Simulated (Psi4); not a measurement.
# HgF2 (SMILES [F][Hg][F]): wB97X/def2-SVP (core potential)

What is the energy change on altering one bond length of HgF2 at wB97X/def2-SVP (core potential)? 

The results are computed with Psi4 1.11.

3 further runs of the same task are left out: 3 that didn't finish.

### Step 1. The structure to begin with

The species is HgF2 (3 atoms), meant as a singlet with charge 0. As SMILES, `[F][Hg][F]`. The shape comes from GFN2-xTB, which is rough for such elements, and wasn't checked as a minimum.

Bond lengths: Hg1–F2 1.846 Å, Hg1–F3 1.845 Å. Angles: F2–Hg1–F3 177.5°.

### Step 2. Energy and gradient at wB97X/def2-SVP (core potential)

Input file job.json:

```json
{
 "schema_name": "qcschema_input",
 "schema_version": 1,
 "molecule": {
  "schema_name": "qcschema_molecule",
  "schema_version": 2,
  "symbols": ["Hg", "F", "F"],
  "geometry": [-0.04319914, -0.0248121, -0.00126612, -0.01190527, -0.02919627, 3.48716831, 0.05510441, 0.05402727, -3.48590219],
  "molecular_charge": 0,
  "molecular_multiplicity": 1,
  "fix_symmetry": "c1"
 },
 "driver": "gradient",
 "model": {
  "method": "wb97x",
  "basis": "def2-SVP"
 },
 "keywords": {
  "reference": "rks",
  "puream": true,
  "e_convergence": 1e-09,
  "d_convergence": 1e-08,
  "scf_type": "pk",
  "dft_radial_points": 99,
  "dft_spherical_points": 590,
  "scf_properties": ["WIBERG_LOWDIN_INDICES", "MULLIKEN_CHARGES", "QUADRUPOLE"]
 }
}
```

Started as:

```sh
psi4 --qcschema job.json -n 1 --memory 1600MB
```

stdout:

```text
[...]
    !!!  WARNING: ECP capability is in beta. Please check occupations closely.  !!!
[...]
  Running in c1 symmetry.
[...]
  Nuclear repulsion =  114.833294513252525
[...]
  Multiplicity = 1
[...]
  Nalpha       = 19
  Nbeta        = 19
[...]
    Number of basis functions: 60
[...]
   @RKS iter   1:  -352.75514587251809   -1.05689e+00   1.14508e-02 ADIIS/DIIS
[...]
   @RKS iter  12:  -352.96388901290817   -1.53477e-12   3.28828e-09 DIIS
[...]
    Orbital Energies [Eh]
    ---------------------
    Doubly Occupied:
       1A    -24.704926     2A    -24.704712     3A     -4.644322
       4A     -2.794356     5A     -2.780413     6A     -2.780406
       7A     -1.244974     8A     -1.220788     9A     -0.680340
      10A     -0.650832    11A     -0.650786    12A     -0.608820
      13A     -0.608820    14A     -0.509010    15A     -0.502157
      16A     -0.501885    17A     -0.490914    18A     -0.448689
      19A     -0.448607
[...]
  @RKS Final Energy:  -352.96388901290817
   => Energetics <=
    Nuclear Repulsion Energy =            114.8332945132525253
    One-Electron Energy =                -777.5324508624159989
    Two-Electron Energy =                 334.3359813031880776
    DFT Exchange-Correlation Energy =     -24.6007139669327977
    Empirical Dispersion Energy =           0.0000000000000000
    VV10 Nonlocal Energy =                  0.0000000000000000
    Total Energy =                       -352.9638890129081688
[...]
 Multipole Moments:
 ------------------------------------------------------------------------------------
     Multipole            Electronic (a.u.)      Nuclear  (a.u.)        Total (a.u.)
 ------------------------------------------------------------------------------------
 L = 1.  Multiply by 2.5417464519 to convert [e a0] to [Debye]
 Dipole X            :          0.9463450           -0.8955069            0.0508382
 Dipole Y            :         -0.0250360            0.0227583           -0.0022778
 Dipole Z            :          0.0000000            0.0000000            0.0000000
 Magnitude           :                                                    0.0508892
 L = 2.  Multiply by 1.3450342976 to convert [e a0^2] to [Debye ang]
 Quadrupole XX       :        -22.8185423            0.1186228          -22.6999195
 Quadrupole XY       :         -3.2619063            3.1224586           -0.1394478
[...]
  Mulliken Charges: (a.u.)
   Center  Symbol    Alpha    Beta     Spin     Total
       1    HG     9.55300  9.55300  0.00000  0.89400
       2     F     4.72352  4.72352  0.00000 -0.44705
       3     F     4.72348  4.72348  0.00000 -0.44696
   Total alpha = 19.00000, Total beta = 19.00000, Total charge = -0.00000
  Wiberg Bond Indices using Orthogonal Lowdin Orbitals:
[...]
  -Total Gradient:
     Atom            X                  Y                   Z
    ------   -----------------  -----------------  -----------------
       1        0.001594185041    -0.000679972151     0.000000000112
       2       -0.001489786722    -0.044389329750    -0.000000000048
       3       -0.000198216049     0.045080730310    -0.000000000066
[...]
```

The result, in JSON:

```text
{
 "driver": "gradient",
 "model": {
  "method": "wb97x",
  "basis": "def2-SVP"
 },
 "success": true,
 "return_result": [0.001594185041443946, -0.000679972150637735, 1.1199293872868719e-10, -0.0014897867219269677, -0.04438932974987564, -4.806112563184761e-11, -0.00019821604931738023, 0.045080730309785225, -6.592540674763114e-11],
 "properties": {
  "calcinfo_nbasis": 60,
  "calcinfo_nmo": 60,
  "calcinfo_nalpha": 19,
  "calcinfo_nbeta": 19,
  "calcinfo_natom": 3,
  "nuclear_repulsion_energy": 114.83329451325253,
  "return_energy": -352.96388901290817,
  "return_gradient": [0.001594185041443946, -0.000679972150637735, 1.1199293872868719e-10, -0.0014897867219269677, -0.04438932974987564, -4.806112563184761e-11, -0.00019821604931738023, 0.045080730309785225, -6.592540674763114e-11],
  "scf_one_electron_energy": -777.532450862416,
  "scf_two_electron_energy": 334.3359813031881,
  "scf_xc_energy": -24.600713966932798,
  "scf_dipole_moment": [0.050838167325032324, -0.0022777797067576877, 4.2735217535990287e-10],
  "scf_total_energy": -352.96388901290817,
  "scf_total_gradient": [0.001594185041443946, -0.000679972150637735, 1.1199293872868719e-10, -0.0014897867219269677, -0.04438932974987564, -4.806112563184761e-11, -0.00019821604931738023, 0.045080730309785225, -6.592540674763114e-11],
  "scf_iterations": 12
 }
}
```

Wall time 10 s (1 thread of Intel Xeon Platinum 8223CL at 3.00GHz (Skylake/Cascade Lake), shared host); peak memory 0.49 GiB.

### Step 3. The distorted shape, same level

Input file f2hg.xyz:

```xyz
3
F2Hg
Hg    -0.036108    -0.011274    -1.477434
F     -0.006300    -0.015450     1.845330
F      0.015912     0.030446    -3.321424
```

Input file f2hg.py:

```python
import psi4

psi4.set_memory(1600000000)
psi4.set_num_threads(1)
psi4.core.set_output_file('run.log', False)

with open('f2hg.xyz') as f:
    atoms = ''.join(f.readlines()[2:])
m = psi4.geometry('0 1\n' + atoms + 'symmetry c1')

psi4.set_options({
    'basis': 'def2-SVP',
    'puream': True,
    'e_convergence': 1e-09,
    'd_convergence': 1e-08,
    'scf_type': 'pk',
    'dft_radial_points': 99,
    'dft_spherical_points': 590,
})

e, wfn = psi4.gradient('wb97x', return_wfn=True)
psi4.oeprop(wfn, 'DIPOLE', 'QUADRUPOLE', 'WIBERG_LOWDIN_INDICES', title='WB97X')
print('gradient / Eh bohr^-1')
print(e.np.round(6))
print(f'energy = {wfn.energy():.10f} Eh')
```

Started as:

```sh
python f2hg.py
```

run.log:

```text
[...]
    !!!  WARNING: ECP capability is in beta. Please check occupations closely.  !!!
[...]
  Running in c1 symmetry.
[...]
  Nuclear repulsion =   88.582457959858402
[...]
  Multiplicity = 1
[...]
  Nalpha       = 19
  Nbeta        = 19
[...]
    Number of basis functions: 60
[...]
   @RKS iter   1:  -352.46279247121362   -1.14467e+00   1.35331e-02 DIIS/ADIIS
[...]
   @RKS iter  17:  -352.80081450607122   -6.82121e-13   6.14027e-09 DIIS
[...]
    Orbital Energies [Eh]
    ---------------------
    Doubly Occupied:
       1A    -24.757504     2A    -24.613345     3A     -4.688078
       4A     -2.834293     5A     -2.826890     6A     -2.826885
       7A     -1.281373     8A     -1.085657     9A     -0.700428
      10A     -0.681048    11A     -0.681043    12A     -0.656830
      13A     -0.656830    14A     -0.537963    15A     -0.519898
      16A     -0.519897    17A     -0.374978    18A     -0.374977
      19A     -0.364564
[...]
  @RKS Final Energy:  -352.80081450607122
   => Energetics <=
    Nuclear Repulsion Energy =             88.5824579598584023
    One-Electron Energy =                -724.7502867952209726
    Two-Electron Energy =                 307.8757514481928297
    DFT Exchange-Correlation Energy =     -24.5087371189014682
    Empirical Dispersion Energy =           0.0000000000000000
    VV10 Nonlocal Energy =                  0.0000000000000000
    Total Energy =                       -352.8008145060712195
[...]
  -Total Gradient:
     Atom            X                  Y                   Z
    ------   -----------------  -----------------  -----------------
       1       -0.001271344718    -0.110042892969    -0.000000003172
       2       -0.000609176944     0.045811380164     0.000000001126
       3        0.001696942843     0.060679813515     0.000000002486
[...]
 Multipole Moments:
 ------------------------------------------------------------------------------------
     Multipole            Electronic (a.u.)      Nuclear  (a.u.)        Total (a.u.)
 ------------------------------------------------------------------------------------
 L = 1.  Multiply by 2.5417464519 to convert [e a0] to [Debye]
 Dipole X            :          1.0770571           -1.0150873            0.0619699
 Dipole Y            :        -18.5598814           16.7434049           -1.8164765
 Dipole Z            :         -0.0000000            0.0000000           -0.0000000
 Magnitude           :                                                    1.8175333
 L = 2.  Multiply by 1.3450342976 to convert [e a0^2] to [Debye ang]
 Quadrupole XX       :        -22.9171463            0.1236165          -22.7935298
 Quadrupole XY       :         -2.0058404            1.9292113           -0.0766290
[...]
```

Standard output:

```text
gradient / Eh bohr^-1
[[-0.001271 -0.110043 -0.      ]
 [-0.000609  0.045811  0.      ]
 [ 0.001697  0.06068   0.      ]]
energy = -352.8008145061 Eh
```

Wall time 11 s (1 thread of Intel Xeon Platinum 8223CL at 3.00GHz (Skylake/Cascade Lake), shared host); peak memory 0.46 GiB.

### Step 4. Summary of results

Level: wB97X/def2-SVP (core potential).

| quantity | value |
| --- | --- |
| first shape: total energy | -352.96389 Eh |
| first shape: dipole moment | 0.13 D |
| first shape: HOMO energy | -12.21 eV |
| first shape: LUMO energy | 0.85 eV |
| first shape: HOMO–LUMO gap | 13.06 eV |
| first shape: largest force on an atom | 2.318 eV/Å |
| distorted shape: total energy | -352.80081 Eh |
| distorted shape: dipole moment | 4.62 D |
| distorted shape: HOMO energy | -9.92 eV |
| distorted shape: LUMO energy | -3.63 eV |
| distorted shape: HOMO–LUMO gap | 6.29 eV |
| distorted shape: largest force on an atom | 5.659 eV/Å |
| energy change with the Hg1–F2 bond stretched from 1.846 to 3.323 Å | 4.437 eV |

What this shows: With the Hg1–F2 bond stretched from 1.846 to 3.323 Å the energy rises by 4.44 eV (428 kJ/mol). The first shape isn't relaxed at this level, so the change isn't measured from a minimum. A restricted reference can't describe the breaking bond well at this length. The largest force (first shape) is 2.32 eV/Å: the shape isn't a stationary point for this species at this level. Mulliken charges (first shape) run from -0.45 on F2 to +0.89 on Hg1.
